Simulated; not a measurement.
# C₂H₄Na₂O: energies up the ladder

One table from this session's results is given with a row withheld; the runs are named, their logs left out.

Program: an electronic-structure code. Level of theory: the levels named in each step. These are calculated values, not measurements.

### The starting structure

Bond lengths: C1–C2 1.482 Å, C2–O3 1.264 Å, O3–Na4 2.131 Å, Na4–Na5 2.839 Å, C1–H6 1.125 Å, C1–H7 1.086 Å, C1–H8 1.089 Å, C2–H9 1.101 Å. Angles: C1–C2–O3 121.5°, C1–C2–H9 115.9°, O3–C2–H9 118.9°, C2–C1–H6 108.2°, C2–C1–H7 112.0°, C2–C1–H8 111.6°, H6–C1–H7 109.0°, H6–C1–H8 106.2°, H7–C1–H8 109.6°, C2–O3–Na4 152.3°, O3–Na4–Na5 89.2°.

Structure file:

```xyz
9

C     2.1474   -0.8886    0.3124
C     1.3403   -0.1415    1.3054
O     0.4811    0.7143    0.9493
Na   -1.3390    1.2759   -0.0063
Na   -1.1784   -1.0649   -1.6045
H     1.4469   -1.4955   -0.3249
H     2.8606   -1.5552    0.7878
H     2.6705   -0.2169   -0.3660
H     1.2451   -0.6100    2.2973
```

The first run:

input.yaml reads:

```yaml
crystal:
  periodic: [false, false, false]
  atoms:
    - { symbol: C, position_ang: [2.14741, -0.88863, 0.31239] }
    - { symbol: C, position_ang: [1.34029, -0.14147, 1.30544] }
    - { symbol: O, position_ang: [0.48106, 0.71429, 0.9493] }
    - { symbol: Na, position_ang: [-1.33902, 1.27593, -0.00635] }
    - { symbol: Na, position_ang: [-1.17839, -1.06486, -1.60449] }
    - { symbol: H, position_ang: [1.44689, -1.49555, -0.32491] }
    - { symbol: H, position_ang: [2.86057, -1.55523, 0.78781] }
    - { symbol: H, position_ang: [2.6705, -0.2169, -0.366] }
    - { symbol: H, position_ang: [1.24509, -0.61002, 2.29729] }
basis:
  gaussian: { orbitals: def2-SVP }
hamiltonian:
  xc: pbe
  dispersion: d4
relax:
  f_tol: 0.03
  max_steps: 200
```

On the command line:

```
dft run input.yaml --threads 4 --pin off --max-ram 10240MiB --backend cpu --events-out ev --progress --plain --runs-dir out
```

Among the steps run: A rough first relaxation, PBE-D4/def2-SVP; Relaxation, PBE0-D4/def2-TZVPP; Frequencies, PBE0-D4/def2-TZVPP; Single point, PBE-D4/def2-TZVPP; Single point, r2SCAN-D4/def2-TZVPP; Single point, B3LYP-D4/def2-TZVPP; Single point, wB97M-V/def2-TZVPP; Single point, B2PLYP/def2-TZVPP; Single point, LDA/def2-TZVPP; Single point, PBE0-D4/def2-SVP; Single point, PBE-D4/def2-SVP; Single point, CCSD(T)/def2-TZVPP; Single point, MP2/def2-QZVPP; The cation of multiplicity 2 at the same geometry, PBE0-D4/def2-TZVPP; The cation of multiplicity 2 at the same geometry, PBE-D4/def2-TZVPP; The cation of multiplicity 2 at the same geometry, r2SCAN-D4/def2-TZVPP; The cation of multiplicity 2 at the same geometry, B3LYP-D4/def2-TZVPP; The cation of multiplicity 2 at the same geometry, wB97M-V/def2-TZVPP; The cation of multiplicity 2 at the same geometry, B2PLYP/def2-TZVPP.

One of the session's tables, all rows but one given; the rest of the session is left out.

It belongs to the step «Vertical ionisation energy». 

```
               level  vertical ionisation energy (eV)
   PBE-D4/def2-TZVPP                                ?
r2SCAN-D4/def2-TZVPP                            4.324
 B3LYP-D4/def2-TZVPP                            4.661
  wB97M-V/def2-TZVPP                            4.595
   B2PLYP/def2-TZVPP                            4.466
```

Q: Estimate the row for PBE-D4/def2-TZVPP from the others.

The run gave: vertical ionisation energy (eV): 4.635. In the column «vertical ionisation energy (eV)» it lies between wB97M-V/def2-TZVPP (4.595) and B3LYP-D4/def2-TZVPP (4.661).

Time and hardware: 19 of the runs behind this (inputs of 9 atoms) took 2.5 s to 4.7 min of wall time each (median 11 s), on 4 threads of Intel Xeon at 2.5 GHz (Skylake/Cascade Lake). For example: PBE0-D4/def2-SVP single point, 2.5 s; LDA/def2-TZVPP single point, 4.5 s; PBE-D4/def2-TZVPP single point, 8 s; wB97M-V/def2-TZVPP single point, 13 s; CCSD(T)/def2-TZVPP single point, 2.7 min; PBE0-D4/def2-TZVPP relaxation, 4.7 min. The times give a sense of scale, and aren't a controlled comparison. The hosts were shared, and the program was a development build.
